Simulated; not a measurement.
# Si20H8C20O2 slab: relaxing the atoms and single point

The task, for Si20H8C20O2 slab: 2 runs in a chain (relaxing the atoms and single point).

Method: DFT PBE, scalar-relativistic, plane waves, PAW.

## 1. Starting point

Symmetry: P1, No. 1, triclinic system. Conventional cell: a = 6.162 Å, b = 6.162 Å, c = 29.302 Å, α = 90.00°, β = 90.00°, γ = 120.00°. Around Si (site symmetry 1) lie 2 O at 1.34 to 1.35 Å. Si (site symmetry 1) is surrounded by 1 H at 1.50 Å. Around C (site symmetry 1) lie 1 O at 1.41 Å. C (site symmetry 1) has 4 Si at 1.89 to 2.01 Å as nearest neighbours. Around C (site symmetry 1) lie 4 Si at 1.89 Å. Only part of the 50 independent sites is listed.

Coordinates:

```cif
data_structure
_symmetry_space_group_name_H-M 'P 1'
_symmetry_Int_Tables_number 1
_cell_length_a 6.1620
_cell_length_b 6.1620
_cell_length_c 29.3020
_cell_angle_alpha 90.000
_cell_angle_beta 90.000
_cell_angle_gamma 60.000
_cell_volume 963.54
loop_
_atom_site_label
_atom_site_type_symbol
_atom_site_fract_x
_atom_site_fract_y
_atom_site_fract_z
_atom_site_occupancy
Si1 Si 0.00000 0.00000 0.68603 1
Si2 Si 0.00000 0.50000 0.67579 1
Si3 Si 0.50000 0.00000 0.67579 1
Si4 Si 0.50000 0.50000 0.67579 1
C1 C 0.16667 0.16667 0.65429 1
C2 C 0.16667 0.66667 0.65429 1
C3 C 0.66667 0.16667 0.65429 1
C4 C 0.66667 0.66667 0.65429 1
Si5 Si 0.16667 0.16667 0.58986 1
Si6 Si 0.16667 0.66667 0.58986 1
Si7 Si 0.66667 0.16667 0.58986 1
Si8 Si 0.66667 0.66667 0.58986 1
C5 C 0.33333 0.33333 0.56836 1
C6 C 0.33333 0.83333 0.56836 1
C7 C 0.83333 0.33333 0.56836 1
C8 C 0.83333 0.83333 0.56836 1
Si9 Si 0.33333 0.33333 0.50392 1
Si10 Si 0.33333 0.83333 0.50392 1
Si11 Si 0.83333 0.33333 0.50392 1
Si12 Si 0.83333 0.83333 0.50392 1
C9 C 0.00000 0.00000 0.48242 1
C10 C 0.00000 0.50000 0.48242 1
C11 C 0.50000 0.00000 0.48242 1
C12 C 0.50000 0.50000 0.48242 1
Si13 Si 0.00000 0.00000 0.41799 1
Si14 Si 0.00000 0.50000 0.41799 1
Si15 Si 0.50000 0.00000 0.41799 1
Si16 Si 0.50000 0.50000 0.41799 1
C13 C 0.16667 0.16667 0.39649 1
C14 C 0.16667 0.66667 0.39649 1
C15 C 0.66667 0.16667 0.39649 1
C16 C 0.66667 0.66667 0.39649 1
Si17 Si 0.16667 0.16667 0.33206 1
Si18 Si 0.16667 0.66667 0.33206 1
Si19 Si 0.66667 0.16667 0.33206 1
Si20 Si 0.66667 0.66667 0.33206 1
C17 C 0.33333 0.33333 0.31056 1
C18 C 0.33333 0.83333 0.31056 1
C19 C 0.83333 0.33333 0.31056 1
C20 C 0.83333 0.83333 0.31056 1
H1 H 0.33333 0.33333 0.27302 1
H2 H 0.33333 0.83333 0.27302 1
H3 H 0.83333 0.33333 0.27302 1
H4 H 0.83333 0.83333 0.27302 1
O1 O 0.00000 0.00000 0.73210 1
H5 H 0.00000 0.50000 0.72698 1
H6 H 0.50000 0.00000 0.72698 1
H7 H 0.50000 0.50000 0.72698 1
O2 O 0.21208 0.00706 0.69202 1
H8 H 0.12732 0.03748 0.74234 1
```

## 2. Relaxing the atoms: Si20H8C20O2 slab, no spin

input.yaml

```yaml
crystal:
  lattice:
    - [6.162, 0.0, 0.0]
    - [3.081, 5.3364485381, 0.0]
    - [0.0, 0.0, 29.302]
  atoms:
    - { symbol: Si, position: [0.0, 0.0, 0.6860282575] }
    - { symbol: Si, position: [0.0, 0.5, 0.6757900485] }
    - { symbol: Si, position: [0.5, 0.0, 0.6757900485] }
    - { symbol: Si, position: [0.5, 0.5, 0.6757900485] }
    - { symbol: C, position: [0.1666666667, 0.1666666667, 0.6542898096] }
    - { symbol: C, position: [0.1666666667, 0.6666666667, 0.6542898096] }
    - { symbol: C, position: [0.6666666667, 0.1666666667, 0.6542898096] }
    - { symbol: C, position: [0.6666666667, 0.6666666667, 0.6542898096] }
    - { symbol: Si, position: [0.1666666667, 0.1666666667, 0.5898573476] }
    - { symbol: Si, position: [0.1666666667, 0.6666666667, 0.5898573476] }
    - { symbol: Si, position: [0.6666666667, 0.1666666667, 0.5898573476] }
    - { symbol: Si, position: [0.6666666667, 0.6666666667, 0.5898573476] }
    - { symbol: C, position: [0.3333333333, 0.3333333333, 0.5683571087] }
    - { symbol: C, position: [0.3333333333, 0.8333333333, 0.5683571087] }
    - { symbol: C, position: [0.8333333333, 0.3333333333, 0.5683571087] }
    - { symbol: C, position: [0.8333333333, 0.8333333333, 0.5683571087] }
    - { symbol: Si, position: [0.3333333333, 0.3333333333, 0.5039246468] }
    - { symbol: Si, position: [0.3333333333, 0.8333333333, 0.5039246468] }
    - { symbol: Si, position: [0.8333333333, 0.3333333333, 0.5039246468] }
    - { symbol: Si, position: [0.8333333333, 0.8333333333, 0.5039246468] }
    - { symbol: C, position: [0.0, 0.0, 0.4824244079] }
    - { symbol: C, position: [0.0, 0.5, 0.4824244079] }
    - { symbol: C, position: [0.5, 0.0, 0.4824244079] }
    - { symbol: C, position: [0.5, 0.5, 0.4824244079] }
    - { symbol: Si, position: [0.0, 0.0, 0.4179919459] }
    - { symbol: Si, position: [0.0, 0.5, 0.4179919459] }
    - { symbol: Si, position: [0.5, 0.0, 0.4179919459] }
    - { symbol: Si, position: [0.5, 0.5, 0.4179919459] }
    - { symbol: C, position: [0.1666666667, 0.1666666667, 0.3964917071] }
    - { symbol: C, position: [0.1666666667, 0.6666666667, 0.3964917071] }
    - { symbol: C, position: [0.6666666667, 0.1666666667, 0.3964917071] }
    - { symbol: C, position: [0.6666666667, 0.6666666667, 0.3964917071] }
    - { symbol: Si, position: [0.1666666667, 0.1666666667, 0.3320592451] }
    - { symbol: Si, position: [0.1666666667, 0.6666666667, 0.3320592451] }
    - { symbol: Si, position: [0.6666666667, 0.1666666667, 0.3320592451] }
    - { symbol: Si, position: [0.6666666667, 0.6666666667, 0.3320592451] }
    - { symbol: C, position: [0.3333333333, 0.3333333333, 0.3105590062] }
    - { symbol: C, position: [0.3333333333, 0.8333333333, 0.3105590062] }
    - { symbol: C, position: [0.8333333333, 0.3333333333, 0.3105590062] }
    - { symbol: C, position: [0.8333333333, 0.8333333333, 0.3105590062] }
    - { symbol: H, position: [0.3333333333, 0.3333333333, 0.2730189066] }
    - { symbol: H, position: [0.3333333333, 0.8333333333, 0.2730189066] }
    - { symbol: H, position: [0.8333333333, 0.3333333333, 0.2730189066] }
    - { symbol: H, position: [0.8333333333, 0.8333333333, 0.2730189066] }
    - { symbol: O, position: [0.0, 0.0, 0.7321001979] }
    - { symbol: H, position: [0.0, 0.5, 0.7269810934] }
    - { symbol: H, position: [0.5, 0.0, 0.7269810934] }
    - { symbol: H, position: [0.5, 0.5, 0.7269810934] }
    - { symbol: O, position: [0.2120792613, 0.0070595042, 0.6920219216] }
    - { symbol: H, position: [0.1273174207, 0.037478109, 0.7423384069] }
scf:
  occupations: { method: gaussian, width: 0.03 }
output:
  forces: true
  stress: false
  efg: {}
  write_density: true
  write_potential: true
  elf: true
  volumetric_format: npy
hamiltonian:
  xc: pbe
efield:
  axis: 3
  dipole_correction: true
kpoints:
  mp_grid: { grid: [4, 4, 1] }
relax:
  f_tol: 0.015
  constraints: [{ sites: [32, 33, 34, 35, 36, 37, 38, 39, 40, 41, 42, 43] }]
```

Run with:

```
$ dft run input.yaml --threads 8 --pin off --max-ram 20480MiB --backend cpu --events-out ev --progress --plain --runs-dir out
```

Output:

```text
Warning: RAYON_NUM_THREADS=8 ignored (pool sized by the plan → 8); use --threads N
Engine: dft, x86_64-unknown-linux-gnu
Pseudopotentials: kind: paw
Pseudopotential: Si, paw, valence charge 4, recommended cutoff 420 eV (normal), Si.paw
Pseudopotential: C, paw, valence charge 4, recommended cutoff 420 eV (normal), C.paw
Pseudopotential: H, paw, valence charge 1, recommended cutoff 420 eV (normal), H.paw
Pseudopotential: O, paw, valence charge 6, recommended cutoff 420 eV (normal), O.paw
Functional definition: PBE
  parameter kappa = 0.804
  parameter beta = 0.06672455060314922
  exchange = pbe_x(kappa = kappa, mu = beta*pi^2/3)
  correlation = pbe_c(beta = beta)
Crystal: 50 atoms, lattice volume = 963.543 Å³
Basis set: ecut = 420 eV, 18871 PW (Γ), exchange–correlation on 90×90×400 points (8 copies of the dense FFT grid, shifted against one another)
Bands: 140, of which v1, the nominal top of the filled ones, is band 90 counted from 1 (89 counted from 0)
Symmetry: 1 space group operations
Space group: P1 (ITA 1), of the structure as read, at distance tolerance 9.9e-5 Å
k-points: 10 of 16 (time reversal used)
Non-local potential: Si, projectors of the file, l = 0: 2, l = 1: 2, l = 2: 2
Non-local potential: C, projectors of the file, l = 0: 2, l = 1: 2, l = 2: 1
Non-local potential: H, projectors of the file, l = 0: 2, l = 1: 1
Non-local potential: O, projectors of the file, l = 0: 2, l = 1: 2, l = 2: 1
PAW form: soft (Blöchl's): semilocal exchange-correlation on the pseudo side does not see the compensation charge
PAW one-centre angular grid: Si, 110 points (default); XC on 64 Gauss nodes
PAW one-centre angular grid: C, 110 points (default); XC on 64 Gauss nodes
PAW one-centre angular grid: H, 110 points (default); XC on 64 Gauss nodes
PAW one-centre angular grid: O, 110 points (default); XC on 64 Gauss nodes
Initial density: superposition of atomic densities (neutral atoms: chi_scale 0, normalization atom), corrected by the library's trained network
Initial wavefunctions: pseudopotential atomic-orbital guess
Functional: x = pbe(κ = 0.804, μ = 0.2195149727645171), c = pbe(β = 0.06672455060314922)
SCF iter   1: F=—  HF=-18993.718663 eV  |F-HF|=—  |Δ(HF+E_count)|=         —  Δρ=4.99e-3  dr2=7.06e-1  ethr=1.77e-3  p=-0.335 e·Å  D=-6.30e-2 V/Å  ΔV_dip=1.84 eV  dr2_dipole=1.18e-1  V_vac-E_F(+/−)=4.36/2.51 eV  ⟨swp⟩=8.0  Hψ=7966  notcnv=0  defer=253
efield: sawtooth ramp at fractional position 0.9577 (placed from the atoms, in the widest stretch of the axis that holds none; the zero of the levels goes with the place), width 0.1000; the density the first Hamiltonian is built on has a dipole p = -0.335 e·Å; the dipole correction subtracts the counter field D = -6.30e-2 V/Å, which shifts the + side's vacuum level by +1.84 eV against the − side's; the planar-averaged density in the ramp window peaks in size at 7.7e-5 e/Å³
preconditioner: auto → Resta (q_TF=auto, 2.063 Å⁻¹)  ε∞=2.8  [insulator: Δε(μ)=1.260 eV  Ē_g=11.958 eV  σ=0.030 eV  W_gap=1.00  n_scr=126 (ndim 8)  ℏωp=16.0 eV  f_vac=0.480  D(μ)=0.00/eV (n_scr^D=0)  ε∞_Penn≈2.8  vacuum switching on, ρ_ref=1.0e-2 e/Å³]
SCF iter   2: F=—  HF=-18993.576880 eV  |F-HF|=—  |Δ(HF+E_count)|=   1.42e-1  Δρ=2.16e-3  dr2=3.49e-2  ethr=3.92e-4  p=-0.166 e·Å  D=-3.12e-2 V/Å  ΔV_dip=0.91 eV  dr2_dipole=7.02e-3  V_vac-E_F(+/−)=4.42/3.51 eV  ⟨swp⟩=3.0  Hψ=2345  notcnv=0  defer=443
SCF iter   3: F=—  HF=-18993.573646 eV  |F-HF|=—  |Δ(HF+E_count)|=   3.23e-3  Δρ=1.02e-3  dr2=8.46e-3  ethr=1.94e-5  p=-0.230 e·Å  D=-4.31e-2 V/Å  ΔV_dip=1.26 eV  dr2_dipole=2.30e-4  V_vac-E_F(+/−)=4.52/3.26 eV  ⟨swp⟩=2.0  Hψ=1925  notcnv=0  defer=443
SCF iter   4: F=—  HF=-18993.574053 eV  |F-HF|=—  |Δ(HF+E_count)|=   4.08e-4  Δρ=4.20e-4  dr2=3.05e-3  ethr=4.70e-6  p=-0.230 e·Å  D=-4.32e-2 V/Å  ΔV_dip=1.26 eV  dr2_dipole=5.42e-4  V_vac-E_F(+/−)=4.51/3.25 eV  ⟨swp⟩=2.0  Hψ=1868  notcnv=0  defer=443
[... 196 lines left out ...]
--- Band table (eV; the first three rows and the last of 10) ---
[... 4 lines left out ...]
--- Relaxed structure (33 steps of the walk, 30 accepted, 0 SCFs on fresh bases) ---
  F+E_penalty+E_count = -19003.19358603 eV   max|allowed force component| = 1.017e-2 eV/Å
  atoms:
    - { symbol: Si, position: [-0.04219025426548989, -0.03450184299584048, 0.6865437991985833] }
    - { symbol: Si, position: [0.014998527607121503, 0.5057223778625678, 0.6760425801844494] }
    - { symbol: Si, position: [0.508307931367454, -5.214781018593915e-5, 0.6762890227133774] }
    - { symbol: Si, position: [0.5081299948693561, 0.5000133610961853, 0.6776762711179369] }
    - { symbol: C, position: [0.18784821455920792, 0.18468566380201326, 0.6546268698556188] }
    - { symbol: C, position: [0.17340981901464164, 0.67821680442085, 0.6556969103877109] }
    - { symbol: C, position: [0.6674558767430758, 0.1673615539630281, 0.6550905830823955] }
    - { symbol: C, position: [0.6781226563730737, 0.6630714806188756, 0.6560745389573791] }
    - { symbol: Si, position: [0.16225769571483512, 0.16453798746580658, 0.5907318482740935] }
    - { symbol: Si, position: [0.16728869864005147, 0.6704518500861618, 0.5913326174605102] }
    - { symbol: Si, position: [0.6673089839388553, 0.1656098369069384, 0.5911905458757911] }
    - { symbol: Si, position: [0.6697724766227533, 0.6659892642218538, 0.5910782433903191] }
    - { symbol: C, position: [0.33153414939942305, 0.3337837030179526, 0.5702625966476177] }
    - { symbol: C, position: [0.33587967922250733, 0.832378821351354, 0.5691198773074108] }
    - { symbol: C, position: [0.8311286457365765, 0.33354451022491655, 0.5690171451143841] }
    - { symbol: C, position: [0.8349198176217281, 0.8333845065323238, 0.569344484662376] }
    - { symbol: Si, position: [0.33278104652749985, 0.33352334472002293, 0.5051293838882523] }
    - { symbol: Si, position: [0.334534846277363, 0.8328375039753267, 0.5045666423953373] }
    - { symbol: Si, position: [0.8328309745561591, 0.3333632690573026, 0.5044949219562372] }
    - { symbol: Si, position: [0.8341146218306041, 0.8332941189955235, 0.5046963335593749] }
    - { symbol: C, position: [0.0007766145173216499, -0.000223959620141373, 0.4829594087308613] }
    - { symbol: C, position: [4.935738783884425e-5, 0.49993262790887283, 0.48304968306043755] }
    - { symbol: C, position: [0.5004659365876195, 0.0003914657411852441, 0.4831016328471287] }
    - { symbol: C, position: [0.49959826335705915, 0.49961259389060847, 0.4829823432272862] }
    - { symbol: Si, position: [0.0003342529905982866, -0.00012303532153154435, 0.4183059660955053] }
    - { symbol: Si, position: [0.00016822341716651867, 0.4999386319639196, 0.41836611247134725] }
    - { symbol: Si, position: [0.5001979642041138, 0.00021895016006167364, 0.41839083396403876] }
    - { symbol: Si, position: [0.49984332672389814, 0.49978800920125976, 0.4183303939631766] }
    - { symbol: C, position: [0.1668965938673952, 0.16665766032614193, 0.39664125733169237] }
    - { symbol: C, position: [0.16667942295358246, 0.6666116409411721, 0.3966044893555303] }
    - { symbol: C, position: [0.6669282928632276, 0.16657734090359866, 0.39661635572036047] }
    - { symbol: C, position: [0.6666382593783109, 0.6666684702966702, 0.3967030954734569] }
    - { symbol: Si, position: [0.16666666670000002, 0.16666666669999997, 0.3320592450999999] }
    - { symbol: Si, position: [0.1666666666999999, 0.6666666667, 0.3320592450999999] }
    - { symbol: Si, position: [0.6666666666999999, 0.16666666669999997, 0.3320592450999999] }
    - { symbol: Si, position: [0.6666666666999999, 0.6666666667, 0.3320592450999999] }
    - { symbol: C, position: [0.33333333329999987, 0.3333333332999999, 0.3105590062] }
    - { symbol: C, position: [0.3333333332999999, 0.8333333332999999, 0.3105590062] }
    - { symbol: C, position: [0.8333333333, 0.3333333332999999, 0.3105590062] }
    - { symbol: C, position: [0.8333333333, 0.8333333332999999, 0.3105590062] }
    - { symbol: H, position: [0.33333333329999987, 0.3333333332999999, 0.27301890659999994] }
    - { symbol: H, position: [0.3333333332999999, 0.8333333332999999, 0.27301890659999994] }
    - { symbol: H, position: [0.8333333333, 0.3333333332999999, 0.27301890659999994] }
    - { symbol: H, position: [0.8333333333, 0.8333333332999999, 0.27301890659999994] }
    - { symbol: O, position: [-0.09615068699475704, -0.07168285133277287, 0.7404069115875485] }
    - { symbol: H, position: [0.039875483824314745, 0.4949637015767892, 0.7268461019174691] }
    - { symbol: H, position: [0.4842717130410521, 0.008636268217517026, 0.7266290199451642] }
    - { symbol: H, position: [0.5060185990820512, 0.49857990157212123, 0.72868679877349] }
    - { symbol: O, position: [0.0725541017514728, 0.1449128189348182, 0.696226346672128] }
    - { symbol: H, position: [-0.06466363471233456, -0.23481367045893883, 0.7505734905262106] }
```

It took 9.4 min on 8 threads of Intel Xeon Platinum 8259CL at 2.50GHz (Skylake/Cascade Lake), shared host; peak memory 5.3 GiB.

The steps of the relaxation:

```
step  energy from step 1 (eV/cell)  largest force component (eV/Å)
   1                        0.0000                         25.4612
   2                       -5.8784                         10.4157
   3                       -8.2577                          3.2979
   4                       -8.9680                          0.8627
   5                       -9.1734                          0.7988
   6                       -9.3576                          0.7859
   7                       -9.4320                          0.6085
   8                       -9.4925                          0.3496
   9                       -9.5184                          0.4808
  10                       -9.5329                          0.5447
  11                       -9.5443                          0.6731
  12                       -9.5537                          0.5230
  13                       -9.5624                          0.4102
  14                       -9.5677                          0.2729
  15                       -9.5719                          0.1604
  16                       -9.5747                          0.1159
  17                       -9.5768                          0.1319
  18                       -9.5781                          0.0899
  19                       -9.5795                          0.1208
  20                       -9.5806                          0.3537
  21                       -9.5826                          0.0936
  22                       -9.5850                          0.0974
  23                       -9.5949                          0.6997
  24                       -9.6040                          0.5588
  25                       -9.6096                          0.2261
  26                       -9.6120                          0.5090
  27                       -9.5958                          0.4101
  28                       -9.6187                          0.1133
  29                       -9.6198                          0.0339
  30                       -9.6197                          0.0849
  31                       -9.6198                          0.0340
  32                       -9.6197                          0.0838
  33                       -9.6201                          0.0102
```

Step 1 is the start. Steps 27, 30, 32 were tried and not accepted.

The cell repeats along c, and a dipole correction in the vacuum removes the field between the copies.

Atoms 33, 34, 35, 36, 37, 38, 39, 40, 41, 42, 43, 44, counted from 1, stay fixed.

Density in a lattice plane of the grid's cell (edges 6.16 and 29.30 Å, at 0.165 of the third edge), which holds C and Si and O.

Values in e/Å³, 12 rows by 6 columns:
```
0.00 0.00 0.00 0.00 0.00 0.00
0.00 0.00 0.00 0.00 0.00 0.00
0.02 0.01 0.03 0.02 0.03 0.05
0.43 1.39 0.81 0.53 1.69 0.44
0.51 0.10 0.50 0.50 0.11 0.50
0.49 0.09 0.48 0.49 0.09 0.47
0.45 1.11 0.46 0.45 1.10 0.46
0.41 0.06 0.41 0.40 0.07 0.41
0.02 0.01 0.02 0.02 0.01 0.02
0.00 0.00 0.00 0.00 0.00 0.00
0.00 0.00 0.00 0.00 0.00 0.00
0.00 0.00 0.00 0.00 0.00 0.00
```
Columns run along the first of these edges and rows up along the second, over one cell in 6 and 12 even steps from the bottom left corner. Atoms in the plane (fractional): C at (0.19, 0.65), C at (0.67, 0.66), Si at (0.16, 0.59), Si at (0.67, 0.59), C at (0.17, 0.40), C at (0.67, 0.40), Si at (0.17, 0.33), Si at (0.67, 0.33), O at (0.07, 0.70).

ELF in the same plane.

Values, 12 rows by 6 columns:
```
0.00 0.00 0.00 0.00 0.00 0.00
0.00 0.00 0.00 0.00 0.00 0.00
0.01 0.03 0.35 0.20 0.10 0.26
0.39 0.36 0.89 0.74 0.34 0.67
0.81 0.26 0.79 0.79 0.23 0.78
0.79 0.06 0.77 0.78 0.06 0.77
0.76 0.64 0.75 0.74 0.64 0.76
0.73 0.43 0.72 0.72 0.41 0.72
0.16 0.00 0.17 0.17 0.00 0.17
0.00 0.00 0.00 0.00 0.00 0.00
0.00 0.00 0.00 0.00 0.00 0.00
0.00 0.00 0.00 0.00 0.00 0.00
```
Columns run along the first of these edges and rows up along the second, over one cell in 6 and 12 even steps from the bottom left corner. Atoms in the plane (fractional): C at (0.19, 0.65), C at (0.67, 0.66), Si at (0.16, 0.59), Si at (0.67, 0.59), C at (0.17, 0.40), C at (0.67, 0.40), Si at (0.17, 0.33), Si at (0.67, 0.33), O at (0.07, 0.70).

Both are smooth fields of the valence electrons: close to the nuclei they are not physical.

The highest ELF values outside the cores: 1.00 at H; 0.95 on the C–Si line, 0.9 Å from C; 0.93 on the Si–C line, 0.9 Å from Si.

(Continued in part 2 of 2.)
